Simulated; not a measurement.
# CH5FGaNO: the cost of one run

Computed with an electronic-structure code. Level: RKS PBE0-D4/def2-SVPD.

**1. Starting geometry**

SMILES `F[CH]1[NH][GaH]1`, 7 atoms, charge 0, spin multiplicity 1.

Atoms are counted from 1 here; the program's logs count them from 0.

Bond lengths: F1–C2 1.417 Å, C2–N3 1.419 Å, C2–Ga4 1.979 Å, C2–H5 1.109 Å, N3–Ga4 1.858 Å, N3–H6 1.025 Å, Ga4–H7 1.546 Å. Angles: F1–C2–N3 115.1°, F1–C2–Ga4 120.2°, F1–C2–H5 105.5°, N3–C2–Ga4 63.8°, N3–C2–H5 120.7°, Ga4–C2–H5 126.6°, C2–N3–Ga4 72.9°, C2–N3–H6 123.0°, Ga4–N3–H6 163.7°, C2–Ga4–N3 43.3°, C2–Ga4–H7 174.6°, N3–Ga4–H7 132.7°.

Coordinates:

| atom | x (Å) | y (Å) | z (Å) |
| --- | --- | --- | --- |
| F1 | -1.9101 | -0.3096 | 0.0975 |
| C2 | -0.6798 | 0.2172 | -0.3670 |
| N3 | 0.2778 | 0.4890 | 0.6439 |
| Ga4 | 0.9445 | -0.9124 | -0.3769 |
| H5 | -0.9517 | 0.9912 | -1.1129 |
| H6 | 0.1807 | 1.2615 | 1.3112 |
| H7 | 2.1998 | -1.8049 | -0.2413 |

This geometry comes from a loose relaxation at PBE in a small basis, which is not shown.

**4. Setting up the map**

The probe is moved over a plane parallel to the molecule's main plane, 3.81 Å above it (x and y are the axes of that plane, centred on the molecule).

The axes are (1) x of the probe's O atom: 21 values from −4.20 Å; (2) y of the probe's O atom: 17 values from −3.36 Å.

Nothing else is relaxed (molecule and probe rigid, the probe upright with O nearest the plane). Energies count from molecule and probe far apart, each relaxed in its own basis (no counterpoise correction). Points are written as (first, second).

The probe H2O moves over a plane: parallel to the molecule's main plane, 3.81 Å above it. The molecule is turned into the frame of its main axes, as the inputs below show.

(The set-up runs are not shown.)

**5. Grid point (2.10 Å, 2.10 Å)**

The input, input.yaml:

```yaml
crystal:
  periodic: [false, false, false]
  atoms:
    - { symbol: F, position_ang: [1.514097, -0.294959, -0.246018] }
    - { symbol: C, position_ang: [0.366855, 0.01701, 0.481934] }
    - { symbol: "N", position_ang: [-0.502907, 0.940858, -0.147873] }
    - { symbol: Ga, position_ang: [-1.378045, -0.662909, -0.088042] }
    - { symbol: H, position_ang: [0.704495, 0.204822, 1.511918] }
    - { symbol: H, position_ang: [-0.286369, 1.925686, -0.262339] }
    - { symbol: H, position_ang: [-2.712379, -1.232429, -0.585317] }
    - { symbol: O, position_ang: [2.1, 2.1, 3.81] }
    - { symbol: H, position_ang: [1.337097, 2.1, 4.394068] }
    - { symbol: H, position_ang: [2.862903, 2.1, 4.394068] }
basis:
  gaussian: { orbitals: def2-SVPD }
hamiltonian:
  xc: pbe0
  dispersion: d4
output:
  forces: true
```

Run with:

```
> dft run input.yaml --threads 1 --pin off --max-ram 2560MiB --backend cpu --events-out ev --progress --plain --runs-dir out
```

Q: Estimate wall time and peak memory on 1 thread of AMD EPYC 9R45 (Zen 5), shared host.

About 3.9 s, with a peak of 0.43 GiB.
